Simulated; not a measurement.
# Pb: from a guess to a relaxed structure

The task: take a trial cell of Pb to zero force and stress.

Computed with an electronic-structure code (DFT PBE, scalar-relativistic, plane waves, PAW, unless a step's input says otherwise).

## 1. Starting point

The structure is hexagonal, space group P6/mmm (No. 191). The conventional cell has a = 5.942 Å, b = 5.942 Å, c = 14.000 Å, α = 90.00°, β = 90.00°, γ = 120.00°. Around Pb (site symmetry -6m2) lie 3 Pb at 3.43 Å.

As a file:

```cif
data_structure
_symmetry_space_group_name_H-M 'P 1'
_symmetry_Int_Tables_number 1
_cell_length_a 5.9415
_cell_length_b 5.9415
_cell_length_c 14.0000
_cell_angle_alpha 90.000
_cell_angle_beta 90.000
_cell_angle_gamma 120.000
_cell_volume 428.01
loop_
_atom_site_label
_atom_site_type_symbol
_atom_site_fract_x
_atom_site_fract_y
_atom_site_fract_z
_atom_site_occupancy
Pb1 Pb 0.33333 0.66667 0.50000 1
Pb2 Pb 0.66667 0.33333 0.50000 1
```

The cell is invented: random sheet by layer group and Wyckoff sites. The dimensions are guesses.

Only a and b are periodic; c spans vacuum, so the box's volume, pressure and space group aren't properties of the sheet.

## 2. A first look at the guess

File input.yaml:

```yaml
crystal:
  lattice:
    - [5.941532, 0.0, 0.0]
    - [-2.970766, 5.145517, 0.0]
    - [0.0, 0.0, 14.0]
  atoms:
    - { symbol: Pb, position: [0.33333333, 0.66666667, 0.5] }
    - { symbol: Pb, position: [0.66666667, 0.33333333, 0.5] }
  periodic: [true, true, false]
basis:
  ecutwfc: 420
kpoints:
  mp_grid: { grid: [3, 3, 1] }
hamiltonian:
  xc: pbe
scf:
  occupations: { method: gaussian, width: 0.1 }
  lower_state_search: "off"
output:
  forces: true
  stress: true
  eigenvalues: true
```

On the command line:

```console
dft run input.yaml --threads 1 --pin off --max-ram 2048MiB --backend cpu --events-out ev --progress --plain --runs-dir out
```

Output, shortened:

```text
Warning: crystal.periodic: the lattice vector that does not repeat stood 0.000° off the slab's normal, 14.000 Å along it as the deck builds it. The run solves the slab on a vector along the normal, 23.800 Å long, with every atom where it was (on the deck's vector they left 14.00 Å outside [...]
Warning: RAYON_NUM_THREADS=1 ignored (pool sized by the plan → 1); use --threads N
[...]
Pseudopotentials: kind: paw
Pseudopotential: Pb, paw, valence charge 14, recommended cutoff 420 eV (normal), Pb.paw
Functional definition: PBE
[...]
Crystal: 2 atoms, lattice volume = 727.620 Å³
Basis set: ecut = 420 eV, 14215 PW (Γ), exchange–correlation on 80×80×320 points (8 copies of the dense FFT grid, shifted against one another)
Bands: 18, of which v1, the nominal top of the filled ones, is band 14 counted from 1 (13 counted from 0)
Symmetry: 24 space group operations
Space group: P6/mmm (ITA 191), of the structure as read, at distance tolerance 9.0e-5 Å
k-points: 3 of 9
[...]
SCF iter   1: F=—  HF=-23810.601979 eV  |F-HF|=—  |Δ(HF+E_count)|=         —  Δρ=3.77e-4  dr2=3.10e-3  ethr=1.77e-3  ⟨swp⟩=8.7  Hψ=359  notcnv=0
[...]
SCF iter   8: F=-23810.603347 eV  HF=-23810.603347 eV  |F-HF|=1.53e-7  |Δ(HF+E_count)|=   1.51e-6  Δρ=1.16e-6  dr2=3.11e-8  ethr=3.57e-10  ⟨swp⟩=13.0  Hψ=331  notcnv=0
[...]
SCF converged after 8 iterations
Free energy (F): -23810.603347 eV
[...]
E sigma→0 (E₀):  -23810.567554 eV
Entropy (-TS):   -0.071586 eV (-35.793 meV/atom)
Fermi energy:    -4.170891 eV
[...]
--- Forces (eV/Å), atoms counted from 1 ---
  atom   1  Pb     0.00000000     0.00000000     0.00000000
  atom   2  Pb    -0.00000000    -0.00000000    -0.00000000
[...]
--- 2D stress c σ (N/m, compression-positive) ---
       -1.829122      -0.000000      -0.000000
        0.000000      -1.829122       0.000000
        0.000000       0.000000       0.000000
  P = ½ c Tr σ = -1.8291 N/m
--- Band table (eV) ---
  k-point 0: bands = ["-21.0462", "-20.9790", "-20.9790", "-20.9287", "-20.9116", "-20.9116", "-20.8947", "-20.8947", "-20.8009", "-20.8009", "-13.0335", "-10.4305", "-4.6776", "-4.5306", "-4.5306", "-1.6696", "-1.6327", "-1.6327"]
[...]
```

Wall time 8.1 s (1 thread of Arm Neoverse N1, shared host); peak memory 0.58 GiB.

The probe gives largest force 0.00 eV/Å, gap on this mesh none (metal). A cheap, loose relaxation comes first.

## 3. A loose first relaxation

Edit input.yaml of step 2 so:

```diff
@@ -22 +22,6 @@
   eigenvalues: true
+relax:
+  adjacent_minimum: "off"
+  f_tol: 0.04
+  max_steps: 70
+  cell: { stress_2d_tol: 0.16 }
```

On the command line:

```console
dft run input.yaml --threads 1 --pin off --max-ram 2048MiB --backend cpu --events-out ev --progress --plain --runs-dir out
```

Output:

```text
Warning: crystal.periodic: the lattice vector that does not repeat stood 0.000° off the slab's normal, 14.000 Å along it as the deck builds it. The run solves the slab on a vector along the normal, 23.800 Å long, with every atom where it was (on the deck's vector they left 14.00 Å outside them, and the widest stretch free of ions among them is 0.00 Å). A fractional position that the run reports is one of the run's cell, which starts as this one, and not of the deck's: it goes into a deck with that cell's vectors. The slab on that cell runs as it stands in a deck that lists each atom with its symbol and moment, types crystal.periodic and leaves out crystal.checkpoint, crystal.saddle_side, crystal.structure_sha256, crystal.space_group, crystal.setting, crystal.reduce_to_primitive, crystal.supercell, crystal.defects and each atom's wyckoff. Where those keys changed the vectors of the plane, lay the indices of each lattice_plane and lattice_line anew on these rows. Along the normal they count this vector already. An outside_sphere can name other atoms there (type this run's as sites). In the order of the run's atom list the slab is: crystal.lattice: [[5.941532, 0.0, 0.0], [-2.970766, 5.145517, 0.0], [0.0, -0.0, 23.8]]; position: [0.33333333, 0.66666667, 0.29411764705882354]; position: [0.6666666700000001, 0.33333333, 0.29411764705882354];
Warning: RAYON_NUM_THREADS=1 ignored (pool sized by the plan → 1); use --threads N
crystal.periodic: the lattice vector that does not repeat stood 0.000° off the slab's normal, 14.000 Å along it as the deck builds it. The run solves the slab on a vector along the normal, 23.800 Å long, with every atom where it was (on the deck's vector they left 14.00 Å outside them, and the widest stretch free of ions among them is 0.00 Å). A fractional position that the run reports is one of the run's cell, which starts as this one, and not of the deck's: it goes into a deck with that cell's vectors. The slab on that cell runs as it stands in a deck that lists each atom with its symbol and moment, types crystal.periodic and leaves out crystal.checkpoint, crystal.saddle_side, crystal.structure_sha256, crystal.space_group, crystal.setting, crystal.reduce_to_primitive, crystal.supercell, crystal.defects and each atom's wyckoff. Where those keys changed the vectors of the plane, lay the indices of each lattice_plane and lattice_line anew on these rows. Along the normal they count this vector already. An outside_sphere can name other atoms there (type this run's as sites). In the order of the run's atom list the slab is: crystal.lattice: [[5.941532, 0.0, 0.0], [-2.970766, 5.145517, 0.0], [0.0, -0.0, 23.8]]; position: [0.33333333, 0.66666667, 0.29411764705882354]; position: [0.6666666700000001, 0.33333333, 0.29411764705882354];
Engine: dft, aarch64-unknown-linux-gnu
[... 3 set-up lines as earlier in the session ...]
  parameter kappa = 0.804
  parameter beta = 0.06672455060314922
  exchange = pbe_x(kappa = kappa, mu = beta*pi^2/3)
  correlation = pbe_c(beta = beta)
Crystal: 2 atoms, lattice volume = 727.620 Å³
Basis set: ecut = 420 eV, 14215 PW (Γ), exchange–correlation on 80×80×320 points (8 copies of the dense FFT grid, shifted against one another)
Bands: 18, of which v1, the nominal top of the filled ones, is band 14 counted from 1 (13 counted from 0)
[... 2 set-up lines as earlier in the session ...]
k-points: 3 of 9
Non-local potential: Pb, projectors of the file, l = 0: 2, l = 1: 2, l = 2: 2, l = 3: 2
PAW form: soft (Blöchl's): semilocal exchange-correlation on the pseudo side does not see the compensation charge
PAW one-centre angular grid: Pb, 590 points (default); XC on 64 Gauss nodes
Initial density: superposition of atomic densities (neutral atoms: chi_scale 0, normalization atom), corrected by the library's trained network
Initial wavefunctions: pseudopotential atomic-orbital guess
Functional: x = pbe(κ = 0.804, μ = 0.2195149727645171), c = pbe(β = 0.06672455060314922)
SCF iter   1: F=—  HF=-23810.601979 eV  |F-HF|=—  |Δ(HF+E_count)|=         —  Δρ=3.77e-4  dr2=3.10e-3  ethr=1.77e-3  ⟨swp⟩=8.7  Hψ=359  notcnv=0
preconditioner: auto → LDOS  [insulator: Δε(μ)=0.701 eV  Ē_g=2.837 eV  σ=0.100 eV  W_gap=0.51  n_scr=54 (ndim 8)  ℏωp=2.8 eV  f_vac=0.785  D(μ)=14.47/eV (n_scr^D=80)  ε∞_Penn≈1.9  β→1.0]
SCF iter   2: F=—  HF=-23810.601720 eV  |F-HF|=—  |Δ(HF+E_count)|=   2.59e-4  Δρ=3.10e-4  dr2=1.07e-3  ethr=1.11e-5  ⟨swp⟩=3.3  Hψ=152  notcnv=0  defer=1
SCF iter   3: F=—  HF=-23810.602703 eV  |F-HF|=—  |Δ(HF+E_count)|=   9.83e-4  Δρ=2.25e-4  dr2=7.31e-4  ethr=3.82e-6  ⟨swp⟩=2.3  Hψ=97  notcnv=0  defer=1
SCF iter   4: F=—  HF=-23810.602928 eV  |F-HF|=—  |Δ(HF+E_count)|=   2.25e-4  Δρ=6.97e-5  dr2=5.84e-5  ethr=2.61e-6  ⟨swp⟩=2.7  Hψ=97  notcnv=0  defer=1
SCF iter   5: F=—  HF=-23810.603305 eV  |F-HF|=—  |Δ(HF+E_count)|=   3.77e-4  Δρ=2.34e-5  dr2=6.83e-6  ethr=2.09e-7  ⟨swp⟩=3.3  Hψ=106  notcnv=0  defer=1
SCF iter   6: F=—  HF=-23810.603336 eV  |F-HF|=—  |Δ(HF+E_count)|=   3.16e-5  Δρ=1.41e-5  dr2=4.01e-6  ethr=2.44e-8  ⟨swp⟩=2.0  Hψ=76  notcnv=0  defer=1
SCF iter   7: F=—  HF=-23810.603346 eV  |F-HF|=—  |Δ(HF+E_count)|=   9.34e-6  Δρ=5.56e-6  dr2=3.20e-7  ethr=1.43e-8  ⟨swp⟩=2.3  Hψ=67  notcnv=0  defer=1
SCF iter   8: F=-23810.603347 eV  HF=-23810.603347 eV  |F-HF|=1.52e-7  |Δ(HF+E_count)|=   1.52e-6  Δρ=1.16e-6  dr2=3.09e-8  ethr=3.57e-10  ⟨swp⟩=13.0  Hψ=331  notcnv=0
SCF 1 converged in 8 iterations: F = -23810.603347 eV  dr2 = 3.09e-8
relax step   1: F+E_penalty+E_count = -23810.60334722 eV  Δ(F+E_penalty+E_count) = +0.000e0 eV  max|allowed force component| = 1.850e-16 eV/Å  Δτ_max = 0.0000 Å  P = -1.829 N/m  Ω = 727.620 Å³  fix = [c, alpha, beta]  reactions: c -0.000 N/m  (8 SCF iters, dr2 threshold 1.00e-7 eV, accepted)
Crystal: 2 atoms, lattice volume = 687.114 Å³
Basis set: ecut = 420 eV, 13471 PW (Γ), exchange–correlation on 80×80×320 points (8 copies of the dense FFT grid, shifted against one another)
Initial density: handed on by an earlier stage of this run
Initial wavefunctions: those handed on with the density
iter 1 solved again at ethr=7.09e-5 eV; its pass at ethr=3.10e-3 eV (dr2=1.99e-2 eV) is discarded
SCF iter   1: F=—  HF=-23810.797570 eV  |F-HF|=—  |Δ(HF+E_count)|=         —  Δρ=9.87e-4  dr2=1.90e-2  ethr=7.09e-5  ⟨swp⟩=2.0  Hψ=459  notcnv=0
preconditioner: auto → LDOS  [insulator: Δε(μ)=0.114 eV  Ē_g=4.600 eV  σ=0.100 eV  W_gap=0.56  n_scr=54 (ndim 8)  ℏωp=3.3 eV  f_vac=0.780  D(μ)=10.70/eV (n_scr^D=66)  ε∞_Penn≈1.5  β→1.0]
SCF iter   2: F=—  HF=-23810.791665 eV  |F-HF|=—  |Δ(HF+E_count)|=   5.91e-3  Δρ=6.63e-4  dr2=3.67e-3  ethr=6.80e-5  ⟨swp⟩=2.7  Hψ=96  notcnv=0
SCF iter   3: F=—  HF=-23810.793570 eV  |F-HF|=—  |Δ(HF+E_count)|=   1.91e-3  Δρ=1.98e-4  dr2=9.89e-4  ethr=1.31e-5  ⟨swp⟩=3.0  Hψ=95  notcnv=0
SCF iter   4: F=—  HF=-23810.794295 eV  |F-HF|=—  |Δ(HF+E_count)|=   7.25e-4  Δρ=1.16e-4  dr2=1.95e-4  ethr=3.53e-6  ⟨swp⟩=2.3  Hψ=86  notcnv=0
SCF iter   5: F=—  HF=-23810.794561 eV  |F-HF|=—  |Δ(HF+E_count)|=   2.66e-4  Δρ=3.89e-5  dr2=1.41e-5  ethr=6.97e-7  ⟨swp⟩=2.7  Hψ=102  notcnv=0
SCF iter   6: F=—  HF=-23810.794639 eV  |F-HF|=—  |Δ(HF+E_count)|=   7.83e-5  Δρ=1.20e-5  dr2=1.86e-6  ethr=5.03e-8  ⟨swp⟩=2.3  Hψ=98  notcnv=0
SCF iter   7: F=—  HF=-23810.794651 eV  |F-HF|=—  |Δ(HF+E_count)|=   1.12e-5  Δρ=3.40e-6  dr2=2.20e-7  ethr=6.63e-9  ⟨swp⟩=3.3  Hψ=97  notcnv=0
SCF iter   8: F=-23810.794652 eV  HF=-23810.794652 eV  |F-HF|=3.75e-8  |Δ(HF+E_count)|=   9.80e-7  Δρ=7.75e-7  dr2=1.16e-8  ethr=7.14e-10  ⟨swp⟩=10.0  Hψ=323  notcnv=0
SCF 2 converged in 8 iterations: F = -23810.794652 eV  dr2 = 1.16e-8
relax step   2: F+E_penalty+E_count = -23810.79465164 eV  Δ(F+E_penalty+E_count) = -1.913e-1 eV  max|allowed force component| = 1.434e-16 eV/Å  Δτ_max = 0.0000 Å  P = -1.758 N/m  Ω = 687.114 Å³  energy of the carried Pulay correction = +4.862e-4 eV  fix = [c, alpha, beta]  reactions: c -0.000 N/m  (8 SCF iters, dr2 threshold 2.00e-7 eV, accepted)
Crystal: 2 atoms, lattice volume = 619.903 Å³
Basis set: ecut = 420 eV, 12049 PW (Γ), exchange–correlation on 80×80×320 points (8 copies of the dense FFT grid, shifted against one another)
iter 1 solved again at ethr=6.62e-5 eV; its pass at ethr=3.10e-3 eV (dr2=1.85e-2 eV) is discarded
SCF iter   1: F=—  HF=-23811.088631 eV  |F-HF|=—  |Δ(HF+E_count)|=         —  Δρ=1.16e-3  dr2=1.86e-2  ethr=6.62e-5  ⟨swp⟩=2.0  Hψ=500  notcnv=0
preconditioner: auto → LDOS  [insulator: Δε(μ)=0.282 eV  Ē_g=15.657 eV  σ=0.100 eV  W_gap=0.83  n_scr=54 (ndim 8)  ℏωp=7.9 eV  f_vac=0.777  D(μ)=4.81/eV (n_scr^D=8)  ε∞_Penn≈1.3  β→1.0]
SCF iter   2: F=—  HF=-23811.083076 eV  |F-HF|=—  |Δ(HF+E_count)|=   5.55e-3  Δρ=5.12e-4  dr2=3.24e-3  ethr=6.62e-5  ⟨swp⟩=3.0  Hψ=110  notcnv=0
SCF iter   3: F=—  HF=-23811.084490 eV  |F-HF|=—  |Δ(HF+E_count)|=   1.41e-3  Δρ=3.52e-4  dr2=9.72e-4  ethr=1.16e-5  ⟨swp⟩=2.0  Hψ=105  notcnv=0
SCF iter   4: F=—  HF=-23811.085284 eV  |F-HF|=—  |Δ(HF+E_count)|=   7.94e-4  Δρ=1.39e-4  dr2=1.93e-4  ethr=3.47e-6  ⟨swp⟩=2.7  Hψ=99  notcnv=0
SCF iter   5: F=—  HF=-23811.085813 eV  |F-HF|=—  |Δ(HF+E_count)|=   5.29e-4  Δρ=3.50e-5  dr2=1.30e-5  ethr=6.91e-7  ⟨swp⟩=3.0  Hψ=108  notcnv=0
SCF iter   6: F=—  HF=-23811.085928 eV  |F-HF|=—  |Δ(HF+E_count)|=   1.15e-4  Δρ=1.13e-5  dr2=1.18e-6  ethr=4.66e-8  ⟨swp⟩=3.0  Hψ=96  notcnv=0
SCF iter   7: F=-23811.085933 eV  HF=-23811.085933 eV  |F-HF|=1.78e-7  |Δ(HF+E_count)|=   5.10e-6  Δρ=2.08e-6  dr2=5.80e-8  ethr=7.14e-10  ⟨swp⟩=11.3  Hψ=350  notcnv=0
SCF 3 converged in 7 iterations: F = -23811.085933 eV  dr2 = 5.80e-8
relax step   3: F+E_penalty+E_count = -23811.08593297 eV  Δ(F+E_penalty+E_count) = -2.913e-1 eV  max|allowed force component| = 3.123e-17 eV/Å  Δτ_max = 0.0000 Å  P = -1.452 N/m  Ω = 619.903 Å³  energy of the carried Pulay correction = +1.408e-3 eV  fix = [c, alpha, beta]  reactions: c -0.000 N/m  (7 SCF iters, dr2 threshold 2.00e-7 eV, accepted)
Crystal: 2 atoms, lattice volume = 556.151 Å³
Basis set: ecut = 420 eV, 10861 PW (Γ), exchange–correlation on 80×80×320 points (8 copies of the dense FFT grid, shifted against one another)
iter 1 solved again at ethr=4.34e-5 eV; its pass at ethr=3.10e-3 eV (dr2=1.22e-2 eV) is discarded
SCF iter   1: F=—  HF=-23811.233648 eV  |F-HF|=—  |Δ(HF+E_count)|=         —  Δρ=1.10e-3  dr2=1.15e-2  ethr=4.34e-5  ⟨swp⟩=3.0  Hψ=514  notcnv=0
preconditioner: auto → LDOS  [insulator: Δε(μ)=0.537 eV  Ē_g=16.024 eV  σ=0.100 eV  W_gap=0.83  n_scr=54 (ndim 8)  ℏωp=8.3 eV  f_vac=0.775  D(μ)=4.71/eV (n_scr^D=8)  ε∞_Penn≈1.3  β→1.0]
SCF iter   2: F=—  HF=-23811.229870 eV  |F-HF|=—  |Δ(HF+E_count)|=   3.78e-3  Δρ=5.23e-4  dr2=2.63e-3  ethr=4.09e-5  ⟨swp⟩=3.0  Hψ=108  notcnv=0
SCF iter   3: F=—  HF=-23811.230677 eV  |F-HF|=—  |Δ(HF+E_count)|=   8.08e-4  Δρ=3.95e-4  dr2=7.96e-4  ethr=9.41e-6  ⟨swp⟩=3.0  Hψ=103  notcnv=0
SCF iter   4: F=—  HF=-23811.231032 eV  |F-HF|=—  |Δ(HF+E_count)|=   3.54e-4  Δρ=1.01e-4  dr2=1.20e-4  ethr=2.84e-6  ⟨swp⟩=3.0  Hψ=115  notcnv=0
SCF iter   5: F=—  HF=-23811.231427 eV  |F-HF|=—  |Δ(HF+E_count)|=   3.95e-4  Δρ=2.99e-5  dr2=9.52e-6  ethr=4.28e-7  ⟨swp⟩=3.7  Hψ=122  notcnv=0
SCF iter   6: F=—  HF=-23811.231496 eV  |F-HF|=—  |Δ(HF+E_count)|=   6.93e-5  Δρ=9.33e-6  dr2=8.49e-7  ethr=3.40e-8  ⟨swp⟩=3.3  Hψ=77  notcnv=0
SCF iter   7: F=-23811.231501 eV  HF=-23811.231501 eV  |F-HF|=5.49e-7  |Δ(HF+E_count)|=   4.55e-6  Δρ=3.33e-6  dr2=1.00e-7  ethr=7.14e-10  ⟨swp⟩=12.0  Hψ=357  notcnv=0
SCF 4 converged in 7 iterations: F = -23811.231501 eV  dr2 = 1.00e-7
relax step   4: F+E_penalty+E_count = -23811.23150116 eV  Δ(F+E_penalty+E_count) = -1.456e-1 eV  max|allowed force component| = 4.395e-17 eV/Å  Δτ_max = 0.0000 Å  P = -0.062 N/m  Ω = 556.151 Å³  energy of the carried Pulay correction = +2.451e-3 eV  fix = [c, alpha, beta]  reactions: c -0.000 N/m  (7 SCF iters, dr2 threshold 2.00e-7 eV, accepted)
Basis set: ecut = 420 eV, 10861 PW (Γ), exchange–correlation on 72×72×320 points (8 copies of the dense FFT grid, shifted against one another)
Initial wavefunctions: pseudopotential atomic-orbital guess (no wavefunctions were taken with the density)
iter 1 solved again at ethr=1.11e-7 eV; its pass at ethr=3.10e-3 eV (dr2=3.10e-5 eV) is discarded
SCF iter   1: F=—  HF=-23811.230457 eV  |F-HF|=—  |Δ(HF+E_count)|=         —  Δρ=7.05e-5  dr2=4.79e-6  ethr=1.11e-7  ⟨swp⟩=5.3  Hψ=642  notcnv=0
preconditioner: auto → LDOS  [insulator: Δε(μ)=0.598 eV  Ē_g=15.996 eV  σ=0.100 eV  W_gap=0.83  n_scr=54 (ndim 8)  ℏωp=8.3 eV  f_vac=0.778  D(μ)=4.71/eV (n_scr^D=8)  ε∞_Penn≈1.3  β→1.0]
SCF iter   2: F=—  HF=-23811.230455 eV  |F-HF|=—  |Δ(HF+E_count)|=   1.97e-6  Δρ=1.64e-5  dr2=1.10e-6  ethr=1.71e-8  ⟨swp⟩=3.0  Hψ=116  notcnv=0
SCF iter   3: F=—  HF=-23811.230488 eV  |F-HF|=—  |Δ(HF+E_count)|=   3.23e-5  Δρ=4.36e-6  dr2=7.64e-8  ethr=3.92e-9  ⟨swp⟩=2.3  Hψ=107  notcnv=0
SCF iter   4: F=—  HF=-23811.230488 eV  |F-HF|=—  |Δ(HF+E_count)|=   7.17e-8  Δρ=9.84e-7  dr2=9.03e-9  ethr=2.73e-10  ⟨swp⟩=3.0  Hψ=127  notcnv=0
SCF iter   5: F=—  HF=-23811.230488 eV  |F-HF|=—  |Δ(HF+E_count)|=   5.48e-8  Δρ=3.03e-7  dr2=8.14e-10  ethr=3.22e-11  ⟨swp⟩=3.0  Hψ=84  notcnv=0
SCF iter   6: F=-23811.230488 eV  HF=-23811.230488 eV  |F-HF|=6.48e-10  |Δ(HF+E_count)|=   6.10e-9  Δρ=1.01e-7  dr2=7.51e-11  ethr=1.00e-12  ⟨swp⟩=12.7  Hψ=343  notcnv=0
SCF 5 converged in 6 iterations: F = -23811.230488 eV  dr2 = 7.51e-11
relax step   5: F+E_penalty+E_count = -23811.23048779 eV  Δ(F+E_penalty+E_count) = +1.013e-3 eV  max|allowed force component| = 5.551e-17 eV/Å  Δτ_max = 0.0000 Å  P = -0.068 N/m  Ω = 556.151 Å³  fix = [c, alpha, beta]  reactions: c -0.000 N/m  stress off target by 6.78e-2 N/m on what of the cell is left free  SCF on the basis re-selected at this cell (its energy is not comparable with the rows above)  (6 SCF iters)
basis re-selected at this cell: Δ(F+E_penalty+E_count) = +1.013e-3 eV, ΔP = -0.006 N/m vs the last step (what re-selecting the basis moved, of the pressure what is left beyond the Pulay correction that the steps carried, after the strain that the cell walked since its last selection, with what the two solves' SCF thresholds leave and, on support functions, any second-order correction that the steps lacked; it is no measure of the basis error at this ecutwfc). The dense FFT grid was sized anew with the basis: this SCF ran on 36×36×160 points, the steps before it on 40×40×160, so part of this shift can come from that change (see relax.cell in the input reference). This SCF's stress stands 6.78e-2 N/m from its target on what of the cell is left free (relax.cell.stress_2d_tol is 1.60e-1 N/m) and its largest allowed force component is 5.55e-17 eV/Å (relax.f_tol is 4.00e-2 eV/Å): within both
SCF converged after 6 iterations
Free energy (F): -23811.230488 eV
Harris-Foulkes:  -23811.230488 eV  (|F-HF|=6.48e-10)
Internal energy: -23811.206932 eV  (E = F + TS)
E sigma→0 (E₀):  -23811.218710 eV
Entropy (-TS):   -0.023556 eV (-11.778 meV/atom)
Fermi energy:    -4.286220 eV
--- Per-component energies (eV) ---
  E_band       = -494.450261
  E_kinetic    = 577.778527
  E_local      = -18642.359113  (includes V_loc(G=0)·N_el)
  E_nonlocal   = 699.417515
  E_hartree    = 8903.396058
  E_xc         = -438.248396
  E_vxc        = -260.709062  (∫ρ·V_xc dr)
  E_paw        = -20814.619749  (= ΣΔE_a)
  E_vpaw       = -675.370102  (= ΣTr[D̂ρ^β])
  E_aug_tail   = 0.000099  (compensation charges beyond the density's cutoff)
  E_ewald      = 5903.428128
  E_smearing   = -0.023556  (= −TS)
  E_closure    = 0.000000  (closes the sum)
  Σ components = -23811.230488   (vs F -23811.230488, Δ=0.00e0)
--- Forces (eV/Å), atoms counted from 1 ---
  atom   1  Pb     0.00000000    -0.00000000     0.00000000
  atom   2  Pb     0.00000000     0.00000000    -0.00000000
  max |Σ_I F_I| component: 0.00e0 eV/Å
--- 2D stress c σ (N/m, compression-positive) ---
       -0.067838      -0.000000       0.000000
        0.000000      -0.067838      -0.000000
        0.000000      -0.000000      -0.000000
  P = ½ c Tr σ = -0.0678 N/m
--- Band table (eV) ---
  k-point 0: bands = ["-21.3904", "-21.3178", "-21.3178", "-21.2642", "-21.2642", "-21.0621", "-21.0621", "-21.0386", "-21.0386", "-20.9969", "-14.3933", "-9.2189", "-5.5522", "-4.9241", "-4.9241", "-1.2380", "-1.2380", "-1.1260"]
  k-point 1: bands = ["-21.4622", "-21.4440", "-21.3559", "-21.2796", "-21.2291", "-21.0785", "-21.0271", "-21.0232", "-20.9142", "-20.9114", "-13.7019", "-11.1208", "-5.7463", "-4.8161", "-4.2178", "-2.3119", "-0.5014", "0.0574"]
  k-point 2: bands = ["-21.5532", "-21.3880", "-21.3880", "-21.2949", "-21.1545", "-21.1545", "-21.0087", "-20.9900", "-20.9900", "-20.7890", "-12.5885", "-12.5885", "-6.8030", "-3.6782", "-3.6782", "-1.4587", "-1.4587", "0.2342"]
--- Relaxed structure (4 steps of the walk, 4 accepted, 1 SCFs on fresh bases) ---
  F+E_penalty+E_count = -23811.23048779 eV   max|allowed force component| = 5.551e-17 eV/Å   (the final SCF, on the basis selected at the relaxed cell)
  cell:  # Å, volume = 556.1507 Å³
    - [5.194484272386092, 1.3570613572960125e-33, 1.6168572151141195e-83]
    - [-2.597242136193046, 4.498555339445081, -3.2225603534536285e-83]
    - [6.476646788741771e-83, -1.1166289398451956e-82, 23.8]
  atoms:
    - { symbol: Pb, position: [0.33333333333333337, 0.6666666666666666, 0.2941176470588235] }
    - { symbol: Pb, position: [0.6666666666666667, 0.3333333333333333, 0.2941176470588235] }
```

Wall time 36 s (1 thread of Arm Neoverse N1, shared host); peak memory 0.59 GiB.

The steps of the relaxation:

| step | energy from step 1 (eV/cell) | largest force component (eV/Å) | area (Å²) |
| --- | --- | --- | --- |
| 1 | 0.0000 | 0.0000 | 30.572 |
| 2 | -0.1913 | 0.0000 | 28.870 |
| 3 | -0.4826 | 0.0000 | 26.046 |
| 4 | -0.6282 | 0.0000 | 23.368 |
| 5 | -0.6271 | 0.0000 | 23.368 |

Step 1 is the start. The plane-wave basis is chosen anew at step 5, where the geometry repeats and the energy can jump. The program itself set the box along c to 23.8 Å, to cut off the images.

|  | before | after |
| --- | --- | --- |
| a (Å) | 5.942 | 5.194 |
| b (Å) | 5.942 | 5.194 |
| γ (°) | 120.0 | 120.0 |
| area (Å²/atom) | 15.29 | 11.68 |
| thickness between outermost nuclei (Å) | 0.00 | 0.00 |
| shortest distance (Å) | 3.430 | 2.999 |
| layer group | p6/mmm (No. 80) | p6/mmm (No. 80) |

[end of part 1 of 2]
